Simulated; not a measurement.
**AlH3O3: molecular dynamics**

The plan is to follow the molecule's vibrations and see whether its bonds hold. The start is relaxed first. Runs: 40 steps of 4 fs under a Nosé-Hoover thermostat at 300 K; 84 steps of 0.5 fs under a Nosé-Hoover thermostat at 3000 K.

All numbers below are computed with an electronic-structure code (RKS r2SCAN-D4/STO-3G).

### Step 1. The structure to begin with

Bond lengths: Al1–O2 1.780 Å, O2–H3 1.010 Å, Al1–O4 1.780 Å, O4–H5 1.010 Å, Al1–O6 1.780 Å, O6–H7 1.010 Å. Angles: Al1–O2–H3 109.5°, O2–Al1–O4 120.0°, O2–Al1–O6 120.0°, O4–Al1–O6 120.0°, Al1–O4–H5 109.5°, Al1–O6–H7 109.5°.

Structure file:

```xyz
7

Al    0.0000    0.0000    0.0000
O     0.0000    0.0000    1.7800
H    -0.9095   -0.2814    2.1171
O     1.5415    0.0000   -0.8900
H     1.8414   -0.9519   -1.0449
O    -1.5415    0.0000   -0.8900
H    -2.0512   -0.8467   -0.6815
```

### Step 2. Preparing the start

input.yaml

```yaml
crystal:
  periodic: [false, false, false]
  atoms:
    - { symbol: Al, position_ang: [0.0, 0.0, 0.0] }
    - { symbol: O, position_ang: [0.0, 0.0, 1.78] }
    - { symbol: H, position_ang: [-0.9095, -0.2814, 2.1171] }
    - { symbol: O, position_ang: [1.5415, 0.0, -0.89] }
    - { symbol: H, position_ang: [1.8414, -0.9519, -1.0449] }
    - { symbol: O, position_ang: [-1.5415, 0.0, -0.89] }
    - { symbol: H, position_ang: [-2.0512, -0.8467, -0.6815] }
basis:
  gaussian: { orbitals: STO-3G }
hamiltonian:
  xc: r2scan
  dispersion: d4
relax:
  f_tol: 0.02
  max_steps: 40
output:
  orbitals: {}
```

Launch:

```
$ dft run input.yaml --threads 1 --pin off --max-ram 2048MiB --backend cpu --events-out ev --progress --plain --runs-dir out
```

Log (excerpt; [...] marks lines left out):

```text
Warning: RAYON_NUM_THREADS=1 ignored (pool sized by the plan → 1); use --threads N
[...]
Functional definition: r2SCAN
[...]
368 factors; integrals over basis functions are off by at most 2.5e-5 eV
[...]
mean field -12620.01124498 eV, -463.7768591021 hartree, gradient 1.0e-5 eV, S^2 0.000000; 0 other end points of the search recorded, 0 dependent functions left out
[...]
reference -12620.01125028 eV, -463.7768592969 hartree; 20, 20 occupied and 7, 7 virtual orbitals, 368 factors
relax step   1: F+E_penalty+E_count = -12620.03474226 eV  Δ(F+E_penalty+E_count) = +0.000e0 eV  max|allowed force component| = 1.903e0 eV/Å  Δτ_max = 0.0000 Å  (22 SCF iters, accepted)
[...]
relax step   4: F+E_penalty+E_count = -12620.51621600 eV  Δ(F+E_penalty+E_count) = -7.493e-2 eV  max|allowed force component| = 5.653e-1 eV/Å  Δτ_max = 0.0630 Å  (24 SCF iters, accepted)
[...]
relax step   7: F+E_penalty+E_count = -12620.80793661 eV  Δ(F+E_penalty+E_count) = -1.056e-1 eV  max|allowed force component| = 3.880e-1 eV/Å  Δτ_max = 0.2000 Å  (30 SCF iters, accepted)
[...]
relax step  10: F+E_penalty+E_count = -12620.86622114 eV  Δ(F+E_penalty+E_count) = -1.297e-3 eV  max|allowed force component| = 2.107e-1 eV/Å  Δτ_max = 0.0409 Å  (25 SCF iters, accepted)
[...]
relax step  11: F+E_penalty+E_count = -12620.86792860 eV  Δ(F+E_penalty+E_count) = -1.707e-3 eV  max|allowed force component| = 1.276e-1 eV/Å  Δτ_max = 0.0155 Å  (25 SCF iters, accepted)
[...]
relax step  12: F+E_penalty+E_count = -12620.86830243 eV  Δ(F+E_penalty+E_count) = -3.738e-4 eV  max|allowed force component| = 8.980e-3 eV/Å  Δτ_max = 0.0094 Å  (26 SCF iters, accepted)
368 factors; integrals over basis functions are off by at most 3.2e-5 eV
[...]
mean field -12620.84510133 eV, -463.8075027576 hartree, gradient 1.3e-5 eV, S^2 0.000000; 1 other end points of the search recorded, 0 dependent functions left out
[...]
reference -12620.84510637 eV, -463.8075029429 hartree; 20, 20 occupied and 7, 7 virtual orbitals, 368 factors
Total energy: -12620.86830747 eV, -463.8083555678 hartree
Atom 0 at     0.086115    -0.274487     0.100632 Å, force    -0.000550    -0.000356     0.002278 eV/Å
Atom 1 at    -0.076610    -0.027406     1.786771 Å, force     0.000898     0.000785     0.002178 eV/Å
Atom 2 at    -1.085578    -0.067728     1.946331 Å, force    -0.000981    -0.000474     0.000246 eV/Å
Atom 3 at     1.676106    -0.265696    -0.517914 Å, force     0.001925    -0.000236    -0.008980 eV/Å
Atom 4 at     1.536243    -0.426015    -1.516976 Å, force     0.002757     0.000362     0.006912 eV/Å
Atom 5 at    -1.208791    -0.526594    -0.995837 Å, force    -0.002990    -0.000179    -0.003395 eV/Å
Atom 6 at    -2.046784    -0.492073    -0.412307 Å, force    -0.001059     0.000097     0.000761 eV/Å
Dipole moment:    -0.439009    -0.035131    -0.046635 e Å
```

Run time: 27 s. Hardware: 1 thread of Arm Neoverse V1, shared host; peak memory 0.12 GiB.

Relaxation path:

```tsv
step	energy from step 1 (eV)	largest force component (eV/Å)
1	0.0000	1.9030
2	-0.3220	0.9743
3	-0.4065	1.0836
4	-0.4815	0.5653
5	-0.6026	0.7652
6	-0.6676	0.3493
7	-0.7732	0.3880
8	-0.8295	0.2244
9	-0.8302	0.2285
10	-0.8315	0.2107
11	-0.8332	0.1276
12	-0.8336	0.0090
```

Step 1 is the start.

After: Bond lengths: Al1–O2 1.712 Å, O2–H3 1.022 Å, Al1–O4 1.706 Å, O4–H5 1.021 Å, Al1–O6 1.715 Å, O6–H7 1.022 Å. Angles: Al1–O2–H3 104.0°, O2–Al1–O4 116.4°, O2–Al1–O6 125.4°, O4–Al1–O6 118.2°, Al1–O4–H5 103.1°, Al1–O6–H7 104.4°.

### Step 3. Run 1

40 steps of 4 fs under a Nosé-Hoover thermostat at 300 K, from the relaxed start.

input.yaml

```yaml
crystal:
  periodic: [false, false, false]
  atoms:
    - { symbol: Al, position_ang: [0.086115, -0.274487, 0.100632] }
    - { symbol: O, position_ang: [-0.07661, -0.027406, 1.786771] }
    - { symbol: H, position_ang: [-1.085578, -0.067728, 1.946331] }
    - { symbol: O, position_ang: [1.676106, -0.265696, -0.517914] }
    - { symbol: H, position_ang: [1.536243, -0.426015, -1.516976] }
    - { symbol: O, position_ang: [-1.208791, -0.526594, -0.995837] }
    - { symbol: H, position_ang: [-2.046784, -0.492073, -0.412307] }
basis:
  gaussian: { orbitals: STO-3G }
hamiltonian:
  xc: r2scan
  dispersion: d4
md:
  timestep: 4.0
  n_steps: 40
  ensemble: nvt_nose_hoover
  temperature: 300.0
  initial_velocities: maxwell_boltzmann
  seed: 701981
  nose_hoover: { tau: 50.0, chain_length: 5 }
```

Launch:

```
$ dft run input.yaml --threads 1 --pin off --max-ram 2048MiB --backend cpu --events-out ev --progress --plain --runs-dir out
```

Log (excerpt; [...] marks lines left out):

```text
Warning: RAYON_NUM_THREADS=1 ignored (pool sized by the plan → 1); use --threads N
[...]
[... 1 set-up line as earlier in the session ...]
[...]
375 factors; integrals over basis functions are off by at most 2.7e-5 eV
[...]
mean field -12620.84508154 eV, -463.8075020305 hartree, gradient 6.0e-6 eV, S^2 0.000000; 0 other end points of the search recorded, 0 dependent functions left out
[...]
reference -12620.84508656 eV, -463.8075022150 hartree; 20, 20 occupied and 7, 7 virtual orbitals, 375 factors
md step     0: t =     0.00 fs  T =   300.0 K  F+E_penalty+E_count = -12620.86828264 eV  E_kin = 0.193890 eV  conserved = -12620.67439264 eV  (22 SCF iters)
[...]
md step    10: t =    40.00 fs  T =  2702.8 K  F+E_penalty+E_count = -12597.88794610 eV  E_kin = 1.746839 eV  conserved = -12439.86147910 eV  (192 SCF iters, 15 dispersion substeps)
[...]
md step    40: t =   160.00 fs  T =   227.9 K  F+E_penalty+E_count = -12600.77148311 eV  E_kin = 0.147302 eV  conserved = -12440.13900059 eV  (1729 SCF iters, 5 dispersion substeps)
Total energy: -12600.77149473 eV, -463.0698113215 hartree
Atom 0 at     0.171219    -0.303905    -0.163772 Å, force     0.583505     0.109416     0.180773 eV/Å
Atom 1 at     0.934660     0.012264     1.370463 Å, force     0.145295     0.304621     1.652736 eV/Å
Atom 2 at   -17.234078    -1.023122     6.248599 Å, force    -0.000032    -0.000010     0.000036 eV/Å
Atom 3 at     1.851514    -0.122138     0.266148 Å, force     1.622802     0.062196    -0.271496 eV/Å
Atom 4 at     0.457805    -1.525412    -8.376977 Å, force     0.000449     0.000187     0.000851 eV/Å
Atom 5 at    -1.143798    -0.568480    -0.988313 Å, force    -2.353074    -0.476481    -1.562886 eV/Å
Atom 6 at    -6.964411     0.106791     3.266420 Å, force     0.001055     0.000071    -0.000014 eV/Å
Dipole moment:     0.913985     0.077583    -0.011797 e Å
```

Wall time 16 min (1 thread of Arm Neoverse V1, shared host); peak memory 0.1 GiB.

### Step 4. The trajectory

One step in 3; energies are changes from step 0:

```tsv
time (fs)	T (K)	potential energy change (meV/atom)	conserved energy change (meV/atom)
0.0	300	0.0	0.00
12.0	52231	1897.7	9550.35
24.0	19739	3277.7	25866.74
36.0	3418	3323.4	25829.73
48.0	2797	3113.0	25832.25
60.0	1170	3016.7	25833.16
72.0	500	2975.2	25805.80
84.0	689	2916.3	25798.40
96.0	317	2920.8	25800.72
108.0	429	2888.9	25794.68
120.0	471	2867.1	25791.04
132.0	327	2874.5	25791.07
144.0	326	2868.5	25792.22
156.0	165	2880.0	25793.02
160.0	228	2871.0	25790.77
```

time (fs), T (K) and a bar:
```
      0.0        300 
      8.0       5233 ###
     12.0      52231 ##############################
     20.0      27142 ################
     28.0       8746 #####
     36.0       3418 ##
     40.0       2703 #
     48.0       2797 ##
     56.0       2948 ##
     64.0       1392 #
     68.0       1175 #
     76.0        564 
     84.0        689 
     92.0        934 
     96.0        317 
    104.0        606 
    112.0        335 
    120.0        471 
    124.0        127 
    132.0        327 
    140.0        343 
    148.0        248 
    152.0        162 
    160.0        228
```

Bonds that form or break, judged by distance (formed within 1.15 times the sum of covalent radii and held on average over 12 fs, broken when stretched by half; pairs already stretched at the start don't count as bonds):

```tsv
time (fs)	bond	event
12.0	O6–H7	breaks
16.0	O2–H3	breaks
24.0	O4–H5	breaks
56.0	O2–O4	forms
```

### Step 5. Frames from the trajectory

Extended XYZ, with forces in eV/Å:

```xyz
7
time_fs=20.0 T=27142 dE=17.5927
Al    0.102   -0.305    0.108    1.283   -0.528   -3.340
O     0.381    0.020    1.645   -0.034    0.808    4.936
H    -8.901   -0.545    4.189    0.010    0.001   -0.006
O     1.694   -0.254   -0.562    1.838    2.233   15.017
H     1.558   -0.363   -1.382   -1.901   -2.380  -15.877
O    -1.022   -0.536   -1.113   -1.190   -0.133   -0.735
H    -5.192   -0.038    1.827   -0.007   -0.002    0.005
7
time_fs=40.0 T=2703 dE=22.9803
Al    0.105   -0.315    0.050   -0.872    0.079   -0.042
O     0.717    0.057    1.655    1.145   -0.513   -3.080
H   -13.574   -0.813    5.343    0.000    0.000    0.000
O     1.775   -0.199   -0.258   -0.301    0.425    2.614
H     0.963   -1.055   -5.514   -0.003    0.001    0.008
O    -1.046   -0.556   -1.193    0.030    0.008    0.501
H    -6.229    0.043    2.639    0.002    0.000    0.000
7
time_fs=60.0 T=1170 dE=21.1168
Al   -0.007   -0.329   -0.034    0.374    0.066    0.348
O     1.086    0.023    1.307   -6.367    1.567   11.481
H   -15.153   -0.903    5.733    0.000    0.000    0.000
O     1.758   -0.115    0.250    7.231   -1.360  -10.677
H     0.737   -1.261   -6.766    0.001    0.000    0.001
O    -1.074   -0.566   -1.174   -1.242   -0.273   -1.153
H    -6.576    0.070    2.913    0.003    0.000    0.000
7
time_fs=80.0 T=928 dE=20.3235
Al    0.050   -0.318   -0.038   -0.615   -0.208   -1.611
O     1.071    0.046    1.450   -0.263   -0.325   -1.581
H   -15.926   -0.948    5.924    0.000    0.000    0.000
O     1.875   -0.119    0.206   -1.697   -0.048    0.552
H     0.628   -1.361   -7.375    0.001    0.000    0.001
O    -1.206   -0.596   -1.249    2.572    0.581    2.639
H    -6.738    0.083    3.046    0.003    0.000    0.000
7
time_fs=100.0 T=287 dE=20.4103
Al    0.098   -0.311   -0.103    3.260    0.758    2.933
O     0.944    0.030    1.443    2.070   -0.402   -3.055
H   -16.414   -0.976    6.045    0.000    0.000    0.000
O     1.839   -0.138    0.149   -1.514    0.459    3.154
H     0.561   -1.424   -7.756    0.000    0.000    0.001
O    -1.083   -0.567   -1.064   -3.818   -0.815   -3.033
H    -6.833    0.091    3.129    0.001    0.000    0.000
7
time_fs=120.0 T=471 dE=20.0694
Al    0.094   -0.310   -0.150    1.830    0.305    1.168
O     1.017    0.029    1.428   -0.311   -0.240   -1.275
H   -16.756   -0.996    6.130    0.000    0.000    0.000
O     1.924   -0.112    0.285   -1.754   -0.121   -0.051
H     0.516   -1.467   -8.020    0.001    0.000    0.001
O    -1.207   -0.590   -1.098    0.233    0.056    0.157
H    -6.894    0.098    3.187    0.002    0.000    0.000
7
time_fs=140.0 T=343 dE=20.0862
Al    0.173   -0.299   -0.145   -2.641   -0.537   -1.621
O     0.985    0.020    1.400   -0.822    0.197    1.391
H   -17.018   -1.011    6.195    0.000    0.000    0.000
O     1.877   -0.117    0.287    1.331   -0.104   -1.116
H     0.483   -1.500   -8.218    0.001    0.000    0.001
O    -1.239   -0.592   -1.074    2.130    0.444    1.345
H    -6.936    0.102    3.231    0.002    0.000    0.000
7
time_fs=160.0 T=228 dE=20.0968
Al    0.171   -0.304   -0.164    0.584    0.109    0.181
O     0.935    0.012    1.371    0.145    0.305    1.653
H   -17.234   -1.023    6.249    0.000    0.000    0.000
O     1.851   -0.122    0.266    1.623    0.062   -0.272
H     0.458   -1.525   -8.377    0.000    0.000    0.001
O    -1.144   -0.569   -0.988   -2.353   -0.476   -1.563
H    -6.964    0.107    3.266    0.001    0.000    0.000
```

On run 1: The temperature runs away to 82871 K: the integration has become unstable, and nothing after that is physical.

(Part 1 of 2 ends here.)
